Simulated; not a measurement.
# Ga3BSb4: one candidate of a structure search

Aim: relax a trial structure of Ga3BSb4 and see where it ends.

Computed with an electronic-structure code (DFT PBE, scalar-relativistic, plane waves, PAW, unless a step's input says otherwise).

1 further run of the same task is left out (it didn't finish).

## Step 1: The system as given

The structure is tetragonal, space group P-4m2 (No. 115). The conventional cell has a = 4.020 Å, b = 4.020 Å, c = 11.370 Å, α = 90.00°, β = 90.00°, γ = 90.00°. Around Ga (site symmetry 2mm) lie 4 Sb at 2.46 Å. Ga (site symmetry -4m2) is surrounded by 4 Sb at 2.46 Å. B (site symmetry -4m2) is surrounded by 4 Sb at 2.46 Å. Sb (site symmetry 2mm) is surrounded by 4 Ga at 2.46 Å. Around Sb (site symmetry 2mm) lie 2 Ga at 2.46 Å and 2 B at 2.46 Å.

Coordinates:

```cif
data_structure
_symmetry_space_group_name_H-M 'P-4m2'
_symmetry_Int_Tables_number 115
_cell_length_a 4.0200
_cell_length_b 4.0200
_cell_length_c 11.3703
_cell_angle_alpha 90.000
_cell_angle_beta 90.000
_cell_angle_gamma 90.000
_cell_volume 183.75
loop_
_atom_site_label
_atom_site_type_symbol
_atom_site_symmetry_multiplicity
_atom_site_Wyckoff_symbol
_atom_site_fract_x
_atom_site_fract_y
_atom_site_fract_z
_atom_site_occupancy
Ga1 Ga 2 e 0.00000 0.00000 0.75000 1
Ga2 Ga 1 b 0.50000 0.50000 0.00000 1
B1 B 1 c 0.50000 0.50000 0.50000 1
Sb1 Sb 2 g 0.50000 0.00000 0.87500 1
Sb2 Sb 2 g 0.50000 0.00000 0.37500 1
```

The start is an ordering of an alloy on its end members' structure types: elements ordered on the sites of the GaSb type, B/Ga on Ga (P-4m2, No. 115).

## Step 2: The guess as it stands, on a coarse mesh

Contents of input.yaml:

```yaml
crystal:
  lattice:
    - [4.01999801, 0.0, 0.0]
    - [0.0, 4.01999801, 0.0]
    - [0.0, 0.0, 11.3702714]
  atoms:
    - { symbol: Ga, position: [0.0, 0.0, 0.75] }
    - { symbol: Ga, position: [0.5, 0.5, 0.0] }
    - { symbol: Ga, position: [0.0, 0.0, 0.25] }
    - { symbol: B, position: [0.5, 0.5, 0.5] }
    - { symbol: Sb, position: [0.5, 0.0, 0.875] }
    - { symbol: Sb, position: [0.0, 0.5, 0.125] }
    - { symbol: Sb, position: [0.5, 0.0, 0.375] }
    - { symbol: Sb, position: [0.0, 0.5, 0.625] }
basis:
  ecutwfc: 420
kpoints:
  mp_grid: { grid: [4, 4, 2] }
hamiltonian:
  xc: pbe
scf:
  occupations: { method: gaussian, width: 0.1 }
  lower_state_search: "off"
output:
  forces: true
  stress: true
  eigenvalues: true
```

On the command line:

```
dft run input.yaml --threads 1 --pin off --max-ram 2560MiB --backend cpu --events-out ev --progress --plain --runs-dir out
```

Standard output (excerpt; [...] marks lines left out):

```text
Warning: RAYON_NUM_THREADS=1 ignored (pool sized by the plan → 1); use --threads N
[...]
Pseudopotentials: kind: paw
Pseudopotential: Ga, paw, valence charge 13, recommended cutoff 420 eV (normal), Ga.paw
Pseudopotential: B, paw, valence charge 3, recommended cutoff 420 eV (normal), B.paw
Pseudopotential: Sb, paw, valence charge 15, recommended cutoff 420 eV (normal), Sb.paw
Functional definition: PBE
[...]
Crystal: 8 atoms, lattice volume = 183.748 Å³
Basis set: ecut = 420 eV, 3631 PW (Γ), exchange–correlation on 54×54×160 points (8 copies of the dense FFT grid, shifted against one another)
Bands: 62, of which v1, the nominal top of the filled ones, is band 51 counted from 1 (50 counted from 0)
Symmetry: 8 space group operations
[...]
Entropy (-TS):   -0.000129 eV (-0.016 meV/atom)
Fermi energy:    10.282358 eV
[...]
--- Forces (eV/Å), atoms counted from 1 ---
  atom   1  Ga     0.00000000     0.00000000    -0.18668594
  atom   2  Ga     0.00000000     0.00000000     0.00000000
  atom   3  Ga     0.00000000     0.00000000     0.18668594
  atom   4  B      0.00000000     0.00000000     0.00000000
  atom   5  Sb    -0.00000000     0.00000000    -0.03771603
  atom   6  Sb     0.00000000     0.00000000     0.03771603
  atom   7  Sb    -0.00000000     0.00000000     3.18169902
  atom   8  Sb     0.00000000     0.00000000    -3.18169902
[...]
--- Stress (GPa, compression-positive) ---
       14.194170       0.000000       0.000000
        0.000000      14.194170       0.000000
        0.000000       0.000000      12.591364
  P = ⅓ Tr σ = 13.6599 GPa (136.599 kbar)
--- Band table (eV; the first three rows and the last of 12) ---
[...]
```

It took 24 s on 1 thread of Intel Xeon at 2.50GHz (Skylake/Cascade Lake), shared host; peak memory 0.45 GiB.

Read-out: pressure 13.7 GPa, largest force 3.18 eV/Å, gap on this mesh 0.38 eV. A cheap, loose relaxation comes first.

[end of part 1 of 3]
